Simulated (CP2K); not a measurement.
# CH4GeS (SMILES S=[CH][GeH3]) at GFN1-xTB

What is the energy change on altering one bond length of CH4GeS at GFN1-xTB? 

Program for the calculation: CP2K 2026.2.

1 further run of the same task is left out (it didn't finish).

**1. Starting point**

CH4GeS: 7 atoms, total charge 0, spin state singlet. SMILES: `S=[CH][GeH3]`. Geometry: relaxed at PBE0-D4/def2-TZVP.

Bond lengths: S1–C2 1.607 Å, C2–Ge3 1.963 Å, C2–H4 1.094 Å, Ge3–H5 1.539 Å, Ge3–H6 1.539 Å, Ge3–H7 1.530 Å. Angles: S1–C2–Ge3 124.3°, S1–C2–H4 119.0°, Ge3–C2–H4 116.6°, C2–Ge3–H5 108.7°, C2–Ge3–H6 108.7°, C2–Ge3–H7 108.6°, H5–Ge3–H6 108.4°, H5–Ge3–H7 111.2°, H6–Ge3–H7 111.2°.

**2. A single-point energy at GFN1-xTB**

The input, molecule.xyz:

```xyz
7

S      0.113400    -2.333900     0.621500
C     -0.561700    -0.986600     0.064700
Ge     0.366400     0.736100    -0.085300
H     -1.607200    -1.010200    -0.257200
H      0.334100     1.187100    -1.556200
H     -0.388400     1.778000     0.758900
H      1.804600     0.561500     0.408000
```

The input, qs.inp:

```
&FORCE_EVAL
   METHOD QS
   &DFT
      &QS
         METHOD XTB
         EPS_DEFAULT 1.0E-10
         &XTB
            GFN_TYPE TBLITE
            &TBLITE
               METHOD GFN1
            &END
            CHECK_ATOMIC_CHARGES F
         &END
      &END
      &POISSON
         PERIODIC NONE
         POISSON_SOLVER ANALYTIC
      &END
      &SCF
         SCF_GUESS ATOMIC
         EPS_SCF 1.0E-07
         MAX_SCF 150
         ADDED_MOS 8
         &DIAGONALIZATION
            ALGORITHM STANDARD
         &END
         &MIXING
            METHOD DIRECT_P_MIXING
            ALPHA 0.4
         &END
         &SMEAR ON
            METHOD FERMI_DIRAC
            ELECTRONIC_TEMPERATURE [K] 300
         &END
      &END
      &PRINT
         &MOMENTS
            PERIODIC F
            REFERENCE COM
            MAX_MOMENT 1
         &END
         &MO ON
            ENERGIES T
            OCCUPATION_NUMBERS T
            NDIGITS 6
            &EACH
               QS_SCF 0
            &END
            ADD_LAST NUMERIC
         &END
         &HIRSHFELD OFF
         &END
      &END
   &END
   &SUBSYS
      &CELL
         ABC 13.4 14.1 12.3
         PERIODIC NONE
      &END
      &TOPOLOGY
         COORD_FILE_NAME molecule.xyz
         COORD_FILE_FORMAT XYZ
         &CENTER_COORDINATES
         &END
      &END
   &END
&END

&GLOBAL
   PROJECT qs
   RUN_TYPE ENERGY
   PRINT_LEVEL MEDIUM
&END
```

On the command line:

```
OMP_NUM_THREADS=1 cp2k.psmp -i qs.inp -o qs.out
```

Output:

```text
CP2K| version string:                                       CP2K version 2026.2
[...]
 GLOBAL| Method name                                                        CP2K
[...]
 GLOBAL| Run type                                                         ENERGY
[...]
                             - Atoms:                                          7
[...]
                             - Spherical basis functions:                     30
[...]
 Number of electrons:                                                         18
[...]
  *** SCF run converged in    31 steps ***
[...]
  Fermi energy:                                                -0.43040349902126
[...]
 TB_DIPOLE| Moment [Debye]         -1.31405484      -1.60202884      -0.00174775
 TB_DIPOLE| Derivative [a.u.]       0.00000000       0.00000000       0.00000000
[...]
 ENERGY| Total FORCE_EVAL ( QS ) energy [hartree]             -9.522934535947774
[...]
```

Wall time 0.44 s (1 thread of Arm Neoverse N1, shared host); peak memory 0.14 GiB.

**3. The distorted shape at the same level**

The input, molecule.xyz:

```xyz
7

S      0.132779    -2.604493     1.504017
C     -0.542321    -1.257193     0.947217
Ge     0.385779     0.465507     0.797217
H     -1.587821    -1.280793     0.625317
H      0.334100     1.187100    -1.556200
H     -0.369021     1.507407     1.641417
H      1.823979     0.290907     1.290517
```

The input, job.inp:

```
&global
    project job
    run_type ENERGY
    print_level MEDIUM
&end global

&force_eval
    method QS
    &dft
        charge 0
        multiplicity 1
        ! Quickstep
        &qs
            method XTB
            eps_default 1.0E-10
            &xtb
                gfn_type TBLITE
                &tblite
                    method GFN1
                &end tblite
                check_atomic_charges F
            &end xtb
        &end qs
        ! cluster boundary conditions
        &poisson
            periodic NONE
            poisson_solver ANALYTIC
        &end poisson
        &scf
            scf_guess ATOMIC
            eps_scf 1.0E-07
            max_scf 150
            added_mos 8
            &diagonalization
                algorithm STANDARD
            &end diagonalization
            &mixing
                method DIRECT_P_MIXING
                alpha 0.4
            &end mixing
            &smear ON
                method FERMI_DIRAC
                electronic_temperature [K] 300
            &end smear
        &end scf
        &print
            &moments
                periodic F
                reference COM
                max_moment 1
            &end moments
            &mo ON
                energies T
                occupation_numbers T
                ndigits 6
                &each
                    qs_scf 0
                &end each
                add_last NUMERIC
            &end mo
            &hirshfeld OFF
            &end hirshfeld
        &end print
    &end dft
    &subsys
        &cell
            abc [angstrom] 13.4 14.1 13.2
            periodic NONE
        &end cell
        &topology
            coord_file_name molecule.xyz
            coord_file_format XYZ
            &center_coordinates
            &end center_coordinates
        &end topology
    &end subsys
&end force_eval
```

On the command line:

```
OMP_NUM_THREADS=1 cp2k.psmp -i job.inp -o job.out
```

Output:

```text
CP2K| version string:                                       CP2K version 2026.2
[...]
 GLOBAL| Method name                                                        CP2K
[...]
 GLOBAL| Run type                                                         ENERGY
[...]
                             - Atoms:                                          7
[...]
                             - Spherical basis functions:                     30
[...]
 Number of electrons:                                                         18
[...]
  *** SCF run converged in    30 steps ***
[...]
  Fermi energy:                                                -0.44825201806387
[...]
 TB_DIPOLE| Moment [Debye]         -1.30889708      -1.32885445      -0.95521744
 TB_DIPOLE| Derivative [a.u.]       0.00000000       0.00000000       0.00000000
[...]
 ENERGY| Total FORCE_EVAL ( QS ) energy [hartree]             -9.433706957443011
[...]
```

It took 0.44 s on 1 thread of Arm Neoverse N1, shared host; peak memory 0.14 GiB.

**4. Results**

At GFN1-xTB:

```
                                                          quantity        value
                                         first shape: total energy  -9.52293 Eh
            first shape: dipole moment (from atomic charges alone)       2.07 D
                                          first shape: HOMO energy    -12.79 eV
                                          first shape: LUMO energy    -10.82 eV
                                        first shape: HOMO–LUMO gap      1.97 eV
                                     distorted shape: total energy  -9.43371 Eh
        distorted shape: dipole moment (from atomic charges alone)       2.10 D
                                      distorted shape: HOMO energy    -12.68 eV
                                      distorted shape: LUMO energy    -11.71 eV
                                    distorted shape: HOMO–LUMO gap      0.97 eV
energy change with the Ge3–H5 bond stretched from 1.539 to 2.462 Å     2.428 eV
```

In words: One bond (distorted shape) is far stretched, which a spin-restricted single reference describes badly. With the Ge3–H5 bond stretched from 1.539 to 2.462 Å the energy rises by 2.43 eV (56 kcal/mol). The first shape isn't relaxed at this level, so the change isn't measured from a minimum. A restricted reference can't describe the breaking bond well at this length. The dipole (first shape) comes from point charges on the atoms alone, without atomic dipoles, so it is partial. The dipole (distorted shape) comes from point charges on the atoms alone, without atomic dipoles, so it is partial.
